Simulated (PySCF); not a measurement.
# CH2BrCl (bromochloromethane) at SVWN5/def2-SVPD

What is the vertical ionisation energy of CH2BrCl (bromochloromethane) at SVWN5/def2-SVPD? Input form: a Python script.

The calculation is run with PySCF 2.14.0.

1 further run of the same task is left out (set aside as unsound or not needed).

## (1) The structure to begin with

The species is CH2BrCl (5 atoms), meant as a singlet with charge 0. SMILES: `ClCBr`. The coordinates come from a PBE0-D4/def2-TZVP relaxation.

Bond lengths: Cl1–C2 1.755 Å, C2–Br3 1.930 Å, C2–H4 1.085 Å, C2–H5 1.085 Å. Angles: Cl1–C2–Br3 113.3°, Cl1–C2–H4 108.8°, Cl1–C2–H5 108.8°, Br3–C2–H4 107.1°, Br3–C2–H5 107.1°, H4–C2–H5 111.8°.

## (2) The energy at SVWN5/def2-SVPD

The input, calc.py:

```python
from pyscf import gto, dft

molecule = gto.M(
    atom='''
Cl      -1.615160       0.158590       0.518920
C        0.000480       0.049280      -0.158560
Br       1.312450      -0.602100       1.097990
H        0.318120       1.039590      -0.466820
H       -0.015900      -0.645360      -0.991530
''',
    verbose=3,
    basis='def2-svpd',
    max_memory=1860,
)

mf = dft.RKS(molecule, xc='svwn')
mf.grids.level = 5
mf.conv_tol = 1e-10
mf.kernel()
if not mf.converged:
    mf = mf.newton().run(mf.mo_coeff, mf.mo_occ)

etot = mf.e_tot
print('E = %.10f Eh' % etot)
```

Launch:

```console
$ OMP_NUM_THREADS=1 python calc.py
```

The program printed:

```text
converged SCF energy = -3067.78330109222
E = -3067.7833010922 Eh
```

Wall time 10 s (1 thread of Arm Neoverse V2, shared host); peak memory 0.36 GiB.

## (3) The doublet cation at the same level

The input, calc.py:

```python
from pyscf import gto, dft

mol = gto.M(
    atom='''
Cl    -1.615160     0.158590     0.518920
C      0.000480     0.049280    -0.158560
Br     1.312450    -0.602100     1.097990
H      0.318120     1.039590    -0.466820
H     -0.015900    -0.645360    -0.991530
''',
    charge=1,
    spin=1,
    max_memory=1860,
    verbose=3,
    basis='def2-svpd',
)

mf = dft.UKS(mol)
mf.xc = 'svwn'
mf.conv_tol = 1e-10
mf.grids.level = 5
mf.kernel()
if not mf.converged:
    mf = mf.newton().run(mf.mo_coeff, mf.mo_occ)

etot = mf.e_tot
print('Final energy', etot)
```

Launch:

```console
$ OMP_NUM_THREADS=1 python calc.py
```

The program printed:

```text
WARN: HOMO -0.506337618047961 >= LUMO -0.505615248491203

converged SCF energy = -3067.39773725877  <S^2> = 0.75053892  2S+1 = 2.0005388
Final energy -3067.3977372587683
```

Run time: 24 s. Hardware: 1 thread of Arm Neoverse V2, shared host; peak memory 0.35 GiB.

## (4) Outcome

At SVWN5/def2-SVPD:

| quantity | value |
| --- | --- |
| singlet CH2BrCl: total energy | -3067.78330 Eh |
| singlet CH2BrCl: dipole moment | 1.52 D |
| singlet CH2BrCl: HOMO energy | -7.18 eV |
| singlet CH2BrCl: LUMO energy | -1.99 eV |
| singlet CH2BrCl: HOMO–LUMO gap | 5.19 eV |
| doublet cation: total energy | -3067.39774 Eh |
| doublet cation: HOMO energy (highest over α and β) | -13.83 eV |
| doublet cation: LUMO energy (lowest over α and β) | -13.80 eV |
| doublet cation: ⟨S²⟩ | 0.751 |
| vertical ionisation energy (to the doublet cation) | 10.492 eV |

What this shows: Removing an electron at fixed nuclei costs 10.49 eV (242 kcal/mol). The negative HOMO energy of the first species, 7.18 eV, lies 3.32 eV below that difference. Mulliken charges (singlet CH2BrCl) run from -0.22 on Cl1 to +0.14 on H4; in a basis this large or diffuse they mean little. Mulliken charges (doublet cation) run from -0.06 on C2 to +0.45 on Br3; in a basis this large or diffuse they mean little.
